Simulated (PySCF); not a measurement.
# InSn (quartet) under other conditions, part 3 of 4

PySCF 2.14.0; each run moves one setting of the base script, with the edits that it forces. The steps go on from the part before.

## (5) Lengths in bohr

Variant 3 changes length unit: angstrom → bohr; bond length: 3.151 Å → 3.151 bohr.

Contents of input.py:

```python
from pyscf import gto, scf, mcscf

mol = gto.M(
    atom='In 0 0 0; Sn 0 0 3.151',
    basis='def2-svp',
    ecp={'In': 'def2-svp', 'Sn': 'def2-svp'},
    charge=0,
    spin=3,
    unit='bohr',
    verbose=4,
)
mf = scf.ROHF(mol)
mf.kernel()
mc = mcscf.CASSCF(mf, 6, 5)
mc.kernel()
mc.analyze()
mf.dip_moment()
print('orbital energies (hartree):', mf.mo_energy[..., max(0, mol.nelec[1]-3):mol.nelec[0]+3].round(4))
```

Command:

```
OMP_NUM_THREADS=1 python input.py
```

Output:

```text
[... 8 set-up lines left out, the same as in an earlier log ...]
[INPUT] Mole.unit = bohr
[... 2 set-up lines left out, the same as in an earlier log ...]
[INPUT]  2 Sn     0.000000000000   0.000000000000   1.667437391609 AA    0.000000000000   0.000000000000   3.151000000000 Bohr   0.0
[... 1 set-up line left out, the same as in an earlier log ...]
nuclear repulsion = 146.620120596636
[... 22 set-up lines left out, the same as in an earlier log ...]
init E= -357.918075986495
  HOMO = -0.935062460952079  LUMO = -0.739464430515477  gap/eV = 5.32249
cycle= 1 E= -400.943808144754  delta_E=  -43  |g|=  1.8  |ddm|= 11.7
  HOMO = 0.0609444292019115  LUMO = 0.144670361093298  gap/eV = 2.27830
cycle= 2 E= -401.563605204297  delta_E= -0.62  |g|= 0.869  |ddm|= 8.82
  HOMO = -0.0818898007322852  LUMO = 0.0800102846695559  gap/eV = 4.40553
cycle= 3 E= -401.768751685381  delta_E= -0.205  |g|= 0.0821  |ddm|= 2.62
  HOMO = -0.0884848558431326  LUMO = 0.0864537147720763  gap/eV = 4.76032
cycle= 4 E= -401.772647693231  delta_E= -0.0039  |g|= 0.0305  |ddm|= 0.446
  HOMO = -0.083653773686021  LUMO = 0.0889993921690517  gap/eV = 4.69813
cycle= 5 E= -401.773249448248  delta_E= -0.000602  |g|= 0.0108  |ddm|= 0.15
  HOMO = -0.0846743700484955  LUMO = 0.0887509341372385  gap/eV = 4.71914
cycle= 6 E= -401.773376022489  delta_E= -0.000127  |g|= 0.00262  |ddm|= 0.0719
  HOMO = -0.0854005994404927  LUMO = 0.0884976680657865  gap/eV = 4.73201
cycle= 7 E= -401.773400434289  delta_E= -2.44e-05  |g|= 0.00153  |ddm|= 0.0282
  HOMO = -0.085653649777182  LUMO = 0.0885308056750649  gap/eV = 4.73980
cycle= 8 E= -401.773417389829  delta_E= -1.7e-05  |g|= 0.000849  |ddm|= 0.0258
  HOMO = -0.0858453322681028  LUMO = 0.088595363034231  gap/eV = 4.74677
cycle= 9 E= -401.773422494082  delta_E= -5.1e-06  |g|= 8.03e-05  |ddm|= 0.0222
  HOMO = -0.0858706642844567  LUMO = 0.0885875044324915  gap/eV = 4.74725
cycle= 10 E= -401.773422511473  delta_E= -1.74e-08  |g|= 1.6e-05  |ddm|= 0.00125
  HOMO = -0.0858684583717437  LUMO = 0.0885887278026088  gap/eV = 4.74722
cycle= 11 E= -401.773422511796  delta_E= -3.24e-10  |g|= 2.78e-06  |ddm|= 0.000246
  HOMO = -0.0858691817783797  LUMO = 0.088588124742339  gap/eV = 4.74723
Extra cycle  E= -401.7734225118  delta_E= -4.32e-12  |g|= 1.17e-06  |ddm|= 1.01e-05
converged SCF energy = -401.7734225118

******** <class 'pyscf.mcscf.mc1step.CASSCF'> ********
CAS (4e+1e, 6o), ncore = 19, nvir = 27
max_cycle_macro = 50
max_cycle_micro = 4
conv_tol = 1e-07
conv_tol_grad = None
orbital rotation max_stepsize = 0.02
orbital rotation threshold for CI restart = 0.01
augmented hessian ah_max_cycle = 30
augmented hessian ah_conv_tol = 1e-12
augmented hessian ah_linear dependence = 1e-14
augmented hessian ah_level shift = 1e-08
augmented hessian ah_start_tol = 2.5
augmented hessian ah_start_cycle = 3
augmented hessian ah_grad_trust_region = 3
kf_trust_region = 3
kf_interval = 4
ci_response_space = 4
ci_grad_trust_region = 3
with_dep4 0
natorb = False
canonicalization = True
sorting_mo_energy = False
ao2mo_level = 2
internal_rotation = False
******** <class 'pyscf.fci.direct_spin1.FCISolver'> ********
max. cycles = 50
conv_tol = 1e-08
davidson only = False
linear dependence = 1e-12
level shift = 0.001
max iter space = 12
nroots = 1
pspace_size = 400
spin = None
CASCI E = -401.783322627921  S^2 = 3.7500000
Set conv_tol_grad to 0.000316228
macro iter   1 ( 21 JK    4 micro), CASSCF E = -401.792620769710  dE = -9.29814179e-03  S^2 = 3.7500000
               |grad[o]|=0.0188  |grad[c]|=0.0101  |ddm|=0.0475  |maxRot[o]|=0.311
macro iter   2 ( 14 JK    4 micro), CASSCF E = -401.793840067450  dE = -1.21929774e-03  S^2 = 3.7500000
               |grad[o]|=0.00978  |grad[c]|=0.00641  |ddm|=0.0218  |maxRot[o]|=0.152
macro iter   3 ( 11 JK    4 micro), CASSCF E = -401.794255326243  dE = -4.15258793e-04  S^2 = 3.7500000
               |grad[o]|=0.00298  |grad[c]|=0.00379  |ddm|=0.0177  |maxRot[o]|=0.114
macro iter   4 (  9 JK    3 micro), CASSCF E = -401.794283163842  dE = -2.78375987e-05  S^2 = 3.7500000
               |grad[o]|=0.00267  |grad[c]|=0.000302  |ddm|=0.0038  |maxRot[o]|=0.0204
macro iter   5 (  6 JK    2 micro), CASSCF E = -401.794283489737  dE = -3.25894803e-07  S^2 = 3.7500000
               |grad[o]|=0.000165  |grad[c]|=0.0001  |ddm|=0.00035  |maxRot[o]|=0.00245
macro iter   6 (  3 JK    1 micro), CASSCF E = -401.794283503938  dE = -1.42009071e-08  S^2 = 3.7500000
               |grad[o]|=3.11e-05  |grad[c]|=4.55e-05  |ddm|=7.83e-05  |maxRot[o]|=0.000385
1-step CASSCF converged in   6 macro ( 64 JK  18 micro) steps
CASSCF canonicalization
Density matrix diagonal elements [1.94171255 0.99978619 0.99978619 1.00296727 0.0278739  0.0278739 ]
CASSCF energy = -401.794283503938
CASCI E = -401.794283503938  E(CI) = -4.07454606873620  S^2 = 3.7500000
Natural occ [1.94252349 1.00215633 0.99979087 0.99979087 0.02786922 0.02786922]
Natural orbital (expansion on meta-Lowdin AOs) in CAS space
               #1        #2        #3        #4        #5
0 In 4s          0.01226  -0.00022   0.00000  -0.00000  -0.00000
0 In 5s         -0.50107  -0.32036  -0.00000  -0.00000  -0.00000
0 In 6s         -0.03095  -0.17390  -0.00000  -0.00000  -0.00000
0 In 7s          0.02078   0.22327   0.00000   0.00000   0.00000
0 In 4px         0.01588   0.01996   0.00000   0.00000  -0.00000
0 In 4py         0.00000  -0.00000   0.02668   0.05742   0.07150
0 In 4pz        -0.00000   0.00000   0.05742  -0.02668   0.00447
0 In 5px         0.07703   0.20111   0.00000   0.00000   0.00000
0 In 5py         0.00000   0.00000  -0.00938  -0.02018  -0.01823
0 In 5pz         0.00000  -0.00000  -0.02018   0.00938  -0.00114
0 In 6px         0.03741  -0.17935  -0.00000  -0.00000   0.00000
0 In 6py        -0.00000   0.00000  -0.26436  -0.56891  -0.53796
0 In 6pz         0.00000  -0.00000  -0.56891   0.26436  -0.03362
0 In 7px        -0.03152   0.54086   0.00000   0.00000  -0.00000
0 In 7py        -0.00000   0.00000  -0.02279  -0.04904  -0.18344
0 In 7pz        -0.00000   0.00000   0.04904  -0.02279   0.01146
0 In 4dxy       -0.00000   0.00000   0.14926  -0.06936  -0.00612
0 In 4dyz        0.09650  -0.02663   0.00000  -0.00000   0.00000
0 In 4dz^2      -0.00000   0.00000  -0.06936  -0.14926   0.09791
0 In 4dxz       -0.00000  -0.00000  -0.00000   0.00000  -0.00000
0 In 4dx2-y2    -0.00000   0.00000   0.00000  -0.00000  -0.00000
0 In 5dxy       -0.00000   0.00000   0.09500  -0.04415  -0.00384
0 In 5dyz       -0.03834  -0.10380   0.00000  -0.00000   0.00000
0 In 5dz^2       0.00000  -0.00000   0.04415   0.09500  -0.06144
0 In 5dxz       -0.00000   0.00000  -0.00000  -0.00000   0.00000
0 In 5dx2-y2     0.00000  -0.00000  -0.00000   0.00000   0.00000
1 Sn 4s         -0.01378  -0.00142  -0.00000  -0.00000   0.00000
1 Sn 5s          0.81157  -0.01579   0.00000  -0.00000   0.00000
1 Sn 6s          0.08626  -0.14221  -0.00000  -0.00000   0.00000
1 Sn 7s          0.11168  -0.09496   0.00000  -0.00000  -0.00000
1 Sn 4px         0.03856   0.01033   0.00000   0.00000   0.00000
1 Sn 4py        -0.00000   0.00000  -0.03847  -0.08280   0.06634
1 Sn 4pz        -0.00000   0.00000   0.08280  -0.03847  -0.00415
1 Sn 5px         0.11791  -0.17871  -0.00000  -0.00000  -0.00000
1 Sn 5py        -0.00000  -0.00000   0.01405   0.03024  -0.02121
1 Sn 5pz         0.00000  -0.00000  -0.03024   0.01405   0.00133
1 Sn 6px         0.04549  -0.16917   0.00000  -0.00000  -0.00000
1 Sn 6py        -0.00000   0.00000  -0.30730  -0.66132   0.51730
1 Sn 6pz        -0.00000   0.00000   0.66132  -0.30730  -0.03233
1 Sn 7px         0.16949  -0.58622  -0.00000  -0.00000  -0.00000
1 Sn 7py        -0.00000   0.00000  -0.02203  -0.04741   0.25386
1 Sn 7pz         0.00000  -0.00000  -0.04741   0.02203   0.01586
1 Sn 4dxy        0.00000  -0.00000  -0.09123   0.04239  -0.01609
1 Sn 4dyz       -0.02951  -0.06157  -0.00000  -0.00000  -0.00000
1 Sn 4dz^2       0.00000  -0.00000   0.04239   0.09123   0.25741
1 Sn 4dxz       -0.00000   0.00000  -0.00000  -0.00000   0.00000
1 Sn 4dx2-y2     0.00000   0.00000   0.00000  -0.00000  -0.00000
1 Sn 5dxy        0.00000   0.00000  -0.07528   0.03498  -0.03131
1 Sn 5dyz       -0.04719   0.05147   0.00000   0.00000   0.00000
1 Sn 5dz^2      -0.00000  -0.00000   0.03498   0.07528   0.50110
1 Sn 5dxz        0.00000   0.00000   0.00000   0.00000  -0.00000
1 Sn 5dx2-y2    -0.00000  -0.00000  -0.00000  -0.00000  -0.00000
               #6
0 In 4s         -0.00000
0 In 5s          0.00000
0 In 6s         -0.00000
0 In 7s         -0.00000
0 In 4px        -0.00000
0 In 4py        -0.00447
0 In 4pz         0.07150
0 In 5px        -0.00000
0 In 5py         0.00114
0 In 5pz        -0.01823
0 In 6px         0.00000
0 In 6py         0.03362
0 In 6pz        -0.53796
0 In 7px        -0.00000
0 In 7py         0.01146
0 In 7pz         0.18344
0 In 4dxy       -0.09791
0 In 4dyz        0.00000
0 In 4dz^2      -0.00612
0 In 4dxz       -0.00000
0 In 4dx2-y2     0.00000
0 In 5dxy       -0.06144
0 In 5dyz        0.00000
0 In 5dz^2       0.00384
0 In 5dxz        0.00000
0 In 5dx2-y2    -0.00000
1 Sn 4s          0.00000
1 Sn 5s         -0.00000
1 Sn 6s         -0.00000
1 Sn 7s         -0.00000
1 Sn 4px         0.00000
1 Sn 4py        -0.00415
1 Sn 4pz        -0.06634
1 Sn 5px         0.00000
1 Sn 5py         0.00133
1 Sn 5pz         0.02121
1 Sn 6px         0.00000
1 Sn 6py        -0.03233
1 Sn 6pz        -0.51730
1 Sn 7px         0.00000
1 Sn 7py        -0.01586
1 Sn 7pz         0.25386
1 Sn 4dxy       -0.25741
1 Sn 4dyz       -0.00000
1 Sn 4dz^2      -0.01609
1 Sn 4dxz        0.00000
1 Sn 4dx2-y2     0.00000
1 Sn 5dxy       -0.50110
1 Sn 5dyz        0.00000
1 Sn 5dz^2      -0.03131
1 Sn 5dxz       -0.00000
1 Sn 5dx2-y2     0.00000
<mo_coeff-mcscf|mo_coeff-hf>  1      1        0.99999922
<mo_coeff-mcscf|mo_coeff-hf>  2      2        0.99999975
<mo_coeff-mcscf|mo_coeff-hf>  3      3        0.99999183
<mo_coeff-mcscf|mo_coeff-hf>  4      4        0.82358831
<mo_coeff-mcscf|mo_coeff-hf>  4      5       -0.56718771
<mo_coeff-mcscf|mo_coeff-hf>  5      4        0.56718771
<mo_coeff-mcscf|mo_coeff-hf>  5      5        0.82358831
<mo_coeff-mcscf|mo_coeff-hf>  6      6        0.99999371
<mo_coeff-mcscf|mo_coeff-hf>  7      7        0.75096312
<mo_coeff-mcscf|mo_coeff-hf>  7      8       -0.66034404
<mo_coeff-mcscf|mo_coeff-hf>  8      7        0.66034404
<mo_coeff-mcscf|mo_coeff-hf>  8      8        0.75096312
<mo_coeff-mcscf|mo_coeff-hf>  9      9        0.99993337
<mo_coeff-mcscf|mo_coeff-hf>  10     10       0.64234756
<mo_coeff-mcscf|mo_coeff-hf>  10     11       0.76639715
<mo_coeff-mcscf|mo_coeff-hf>  11     10       0.76639715
<mo_coeff-mcscf|mo_coeff-hf>  11     11      -0.64234756
<mo_coeff-mcscf|mo_coeff-hf>  12     12       0.81304079
<mo_coeff-mcscf|mo_coeff-hf>  12     13       0.58220538
<mo_coeff-mcscf|mo_coeff-hf>  13     12      -0.58220538
<mo_coeff-mcscf|mo_coeff-hf>  13     13       0.81304079
<mo_coeff-mcscf|mo_coeff-hf>  14     15       0.93807530
<mo_coeff-mcscf|mo_coeff-hf>  15     14       0.93807530
<mo_coeff-mcscf|mo_coeff-hf>  16     17       0.99000373
<mo_coeff-mcscf|mo_coeff-hf>  17     16       0.99000373
<mo_coeff-mcscf|mo_coeff-hf>  18     18       0.99950207
<mo_coeff-mcscf|mo_coeff-hf>  19     19       0.96260161
<mo_coeff-mcscf|mo_coeff-hf>  20     20       0.96218693
<mo_coeff-mcscf|mo_coeff-hf>  21     21       0.99989597
<mo_coeff-mcscf|mo_coeff-hf>  22     22       0.99989597
<mo_coeff-mcscf|mo_coeff-hf>  23     23       0.99983003
<mo_coeff-mcscf|mo_coeff-hf>  24     24       0.79798537
<mo_coeff-mcscf|mo_coeff-hf>  25     25       0.79798537
<mo_coeff-mcscf|mo_coeff-hf>  26     26       0.99996045
<mo_coeff-mcscf|mo_coeff-hf>  27     25      -0.41390004
<mo_coeff-mcscf|mo_coeff-hf>  27     28       0.88665235
<mo_coeff-mcscf|mo_coeff-hf>  28     24      -0.41390004
<mo_coeff-mcscf|mo_coeff-hf>  28     27       0.88665235
<mo_coeff-mcscf|mo_coeff-hf>  29     29       0.99980979
<mo_coeff-mcscf|mo_coeff-hf>  30     30       0.99963941
<mo_coeff-mcscf|mo_coeff-hf>  31     33       0.83375066
<mo_coeff-mcscf|mo_coeff-hf>  32     34       0.83375066
<mo_coeff-mcscf|mo_coeff-hf>  33     31       0.97477760
<mo_coeff-mcscf|mo_coeff-hf>  34     32       0.97477760
<mo_coeff-mcscf|mo_coeff-hf>  35     35       0.99989848
<mo_coeff-mcscf|mo_coeff-hf>  36     37       0.77518160
<mo_coeff-mcscf|mo_coeff-hf>  36     38      -0.46466202
<mo_coeff-mcscf|mo_coeff-hf>  37     37       0.46466202
<mo_coeff-mcscf|mo_coeff-hf>  37     38       0.77518160
<mo_coeff-mcscf|mo_coeff-hf>  38     36       0.99991697
<mo_coeff-mcscf|mo_coeff-hf>  39     40       0.99883355
<mo_coeff-mcscf|mo_coeff-hf>  40     39       0.99883355
<mo_coeff-mcscf|mo_coeff-hf>  41     42       0.93398351
<mo_coeff-mcscf|mo_coeff-hf>  42     41       0.93398351
<mo_coeff-mcscf|mo_coeff-hf>  43     43       0.99993638
<mo_coeff-mcscf|mo_coeff-hf>  44     44       0.99998296
<mo_coeff-mcscf|mo_coeff-hf>  45     45      -0.63920744
<mo_coeff-mcscf|mo_coeff-hf>  45     46       0.76903353
<mo_coeff-mcscf|mo_coeff-hf>  46     45       0.76903353
<mo_coeff-mcscf|mo_coeff-hf>  46     46       0.63920744
<mo_coeff-mcscf|mo_coeff-hf>  47     47       0.99999915
<mo_coeff-mcscf|mo_coeff-hf>  48     48      -0.53085464
<mo_coeff-mcscf|mo_coeff-hf>  48     49       0.84746253
<mo_coeff-mcscf|mo_coeff-hf>  49     48       0.84746253
<mo_coeff-mcscf|mo_coeff-hf>  49     49       0.53085464
<mo_coeff-mcscf|mo_coeff-hf>  50     50       0.99999915
<mo_coeff-mcscf|mo_coeff-hf>  51     51       1.00000000
<mo_coeff-mcscf|mo_coeff-hf>  52     52       1.00000000
** Largest CI components **
  [alpha occ-orbitals] [beta occ-orbitals]            CI coefficient
  [0 1 2 3]            [0]                             0.978859942564
 ** Mulliken pop on meta-lowdin orthogonal AOs  **
 ** Mulliken pop  **
pop of  0 In 4s           1.81453
pop of  0 In 5s           1.81783
pop of  0 In 6s           0.12035
pop of  0 In 7s           0.19148
pop of  0 In 4px          0.03178
pop of  0 In 4py          0.35441
pop of  0 In 4pz          0.35441
pop of  0 In 5px          1.88067
pop of  0 In 5py          1.65063
pop of  0 In 5pz          1.65063
pop of  0 In 6px          0.12741
pop of  0 In 6py          0.43597
pop of  0 In 6pz          0.43597
pop of  0 In 7px          0.40488
pop of  0 In 7py          0.02086
pop of  0 In 7pz          0.02086
pop of  0 In 4dxy         1.76204
pop of  0 In 4dyz         1.77900
pop of  0 In 4dz^2        1.76204
pop of  0 In 4dxz         1.74167
pop of  0 In 4dx2-y2      1.99920
pop of  0 In 5dxy         0.19542
pop of  0 In 5dyz         0.16374
pop of  0 In 5dz^2        0.19542
pop of  0 In 5dxz         0.25621
pop of  0 In 5dx2-y2      0.00079
pop of  1 Sn 4s           1.78876
pop of  1 Sn 5s           1.92132
pop of  1 Sn 6s           0.14010
pop of  1 Sn 7s           0.16852
pop of  1 Sn 4px          0.04481
pop of  1 Sn 4py          0.40007
pop of  1 Sn 4pz          0.40007
pop of  1 Sn 5px          1.86065
pop of  1 Sn 5py          1.60938
pop of  1 Sn 5pz          1.60938
pop of  1 Sn 6px          0.17257
pop of  1 Sn 6py          0.59898
pop of  1 Sn 6pz          0.59898
pop of  1 Sn 7px          0.55926
pop of  1 Sn 7py          0.02134
pop of  1 Sn 7pz          0.02134
pop of  1 Sn 4dxy         1.78443
pop of  1 Sn 4dyz         1.79117
pop of  1 Sn 4dz^2        1.78443
pop of  1 Sn 4dxz         1.76277
pop of  1 Sn 4dx2-y2      1.99891
pop of  1 Sn 5dxy         0.19414
pop of  1 Sn 5dyz         0.16585
pop of  1 Sn 5dz^2        0.19414
pop of  1 Sn 5dxz         0.23935
pop of  1 Sn 5dx2-y2      0.00111
 ** Mulliken atomic charges  **
charge of    0In =     -0.16816
charge of    1Sn =      0.16816
Mulliken spin population analysis on meta-Lowdin AOs:
 ** Mulliken pop on meta-lowdin orthogonal AOs  **
 ** Mulliken pop  **
pop of  0 In 4s           0.00000
pop of  0 In 5s           0.11347
pop of  0 In 6s           0.02981
pop of  0 In 7s           0.04892
pop of  0 In 4px          0.00041
pop of  0 In 4py          0.00413
pop of  0 In 4pz          0.00413
pop of  0 In 5px          0.04036
pop of  0 In 5py          0.00050
pop of  0 In 5pz          0.00050
pop of  0 In 6px          0.03115
pop of  0 In 6py          0.40011
pop of  0 In 6pz          0.40011
pop of  0 In 7px          0.28500
pop of  0 In 7py          0.00362
pop of  0 In 7pz          0.00362
pop of  0 In 4dxy         0.02644
pop of  0 In 4dyz         0.00079
pop of  0 In 4dz^2        0.02644
pop of  0 In 4dxz        -0.00000
pop of  0 In 4dx2-y2     -0.00000
pop of  0 In 5dxy         0.01071
pop of  0 In 5dyz         0.01074
pop of  0 In 5dz^2        0.01071
pop of  0 In 5dxz         0.00000
pop of  0 In 5dx2-y2     -0.00000
pop of  1 Sn 4s           0.00001
pop of  1 Sn 5s           0.01491
pop of  1 Sn 6s           0.01936
pop of  1 Sn 7s           0.00861
pop of  1 Sn 4px          0.00016
pop of  1 Sn 4py          0.00813
pop of  1 Sn 4pz          0.00813
pop of  1 Sn 5px          0.03055
pop of  1 Sn 5py          0.00108
pop of  1 Sn 5pz          0.00108
pop of  1 Sn 6px          0.02765
pop of  1 Sn 6py          0.51886
pop of  1 Sn 6pz          0.51886
pop of  1 Sn 7px          0.33179
pop of  1 Sn 7py          0.00333
pop of  1 Sn 7pz          0.00333
pop of  1 Sn 4dxy         0.01157
pop of  1 Sn 4dyz         0.00381
pop of  1 Sn 4dz^2        0.01157
pop of  1 Sn 4dxz         0.00000
pop of  1 Sn 4dx2-y2      0.00000
pop of  1 Sn 5dxy         0.01150
pop of  1 Sn 5dyz         0.00253
pop of  1 Sn 5dz^2        0.01150
pop of  1 Sn 5dxz         0.00000
pop of  1 Sn 5dx2-y2     -0.00000
 ** Mulliken atomic charges  **
charge of    0In =     19.54831
charge of    1Sn =     20.45169
spop of 0 In 4s         0.00000
spop of 0 In 5s         0.11347
spop of 0 In 6s         0.02981
spop of 0 In 7s         0.04892
spop of 0 In 4px        0.00041
spop of 0 In 4py        0.00413
spop of 0 In 4pz        0.00413
spop of 0 In 5px        0.04036
spop of 0 In 5py        0.00050
spop of 0 In 5pz        0.00050
spop of 0 In 6px        0.03115
spop of 0 In 6py        0.40011
spop of 0 In 6pz        0.40011
spop of 0 In 7px        0.28500
spop of 0 In 7py        0.00362
spop of 0 In 7pz        0.00362
spop of 0 In 4dxy       0.02644
spop of 0 In 4dyz       0.00079
spop of 0 In 4dz^2      0.02644
spop of 0 In 4dxz      -0.00000
spop of 0 In 4dx2-y2   -0.00000
spop of 0 In 5dxy       0.01071
spop of 0 In 5dyz       0.01074
spop of 0 In 5dz^2      0.01071
spop of 0 In 5dxz       0.00000
spop of 0 In 5dx2-y2   -0.00000
spop of 1 Sn 4s         0.00001
spop of 1 Sn 5s         0.01491
spop of 1 Sn 6s         0.01936
spop of 1 Sn 7s         0.00861
spop of 1 Sn 4px        0.00016
spop of 1 Sn 4py        0.00813
spop of 1 Sn 4pz        0.00813
spop of 1 Sn 5px        0.03055
spop of 1 Sn 5py        0.00108
spop of 1 Sn 5pz        0.00108
spop of 1 Sn 6px        0.02765
spop of 1 Sn 6py        0.51886
spop of 1 Sn 6pz        0.51886
spop of 1 Sn 7px        0.33179
spop of 1 Sn 7py        0.00333
spop of 1 Sn 7pz        0.00333
spop of 1 Sn 4dxy       0.01157
spop of 1 Sn 4dyz       0.00381
spop of 1 Sn 4dz^2      0.01157
spop of 1 Sn 4dxz       0.00000
spop of 1 Sn 4dx2-y2    0.00000
spop of 1 Sn 5dxy       0.01150
spop of 1 Sn 5dyz       0.00253
spop of 1 Sn 5dz^2      0.01150
spop of 1 Sn 5dxz       0.00000
spop of 1 Sn 5dx2-y2   -0.00000
Mulliken atomic spins:
spin of  0In =      1.45169
spin of  1Sn =      1.54831
Dipole moment(X, Y, Z, Debye): -0.00000,  0.00000, -0.55936
orbital energies (hartree): [-1.0776 -0.6766 -0.3339 -0.1866 -0.1866 -0.0859  0.0886  0.0886  0.133 ]
```

It took 3.7 s on 1 thread of Arm Neoverse V2, shared host.

The length unit (bohr) was meant as a poor choice, so the numbers below may not describe InSn (quartet) as the base run means it. Result: E(SCF) = -401.773423 Eh, 11 cycles, E(CAS) − E(SCF) = -0.02086 Eh, μ = 0.56 D (of the SCF density).

Natural occupations of the active orbitals: 1.94, 1.00, 1.00, 1.00, 0.03, 0.03. All lie within 0.1 of a whole number.

[end of part 3 of 4]
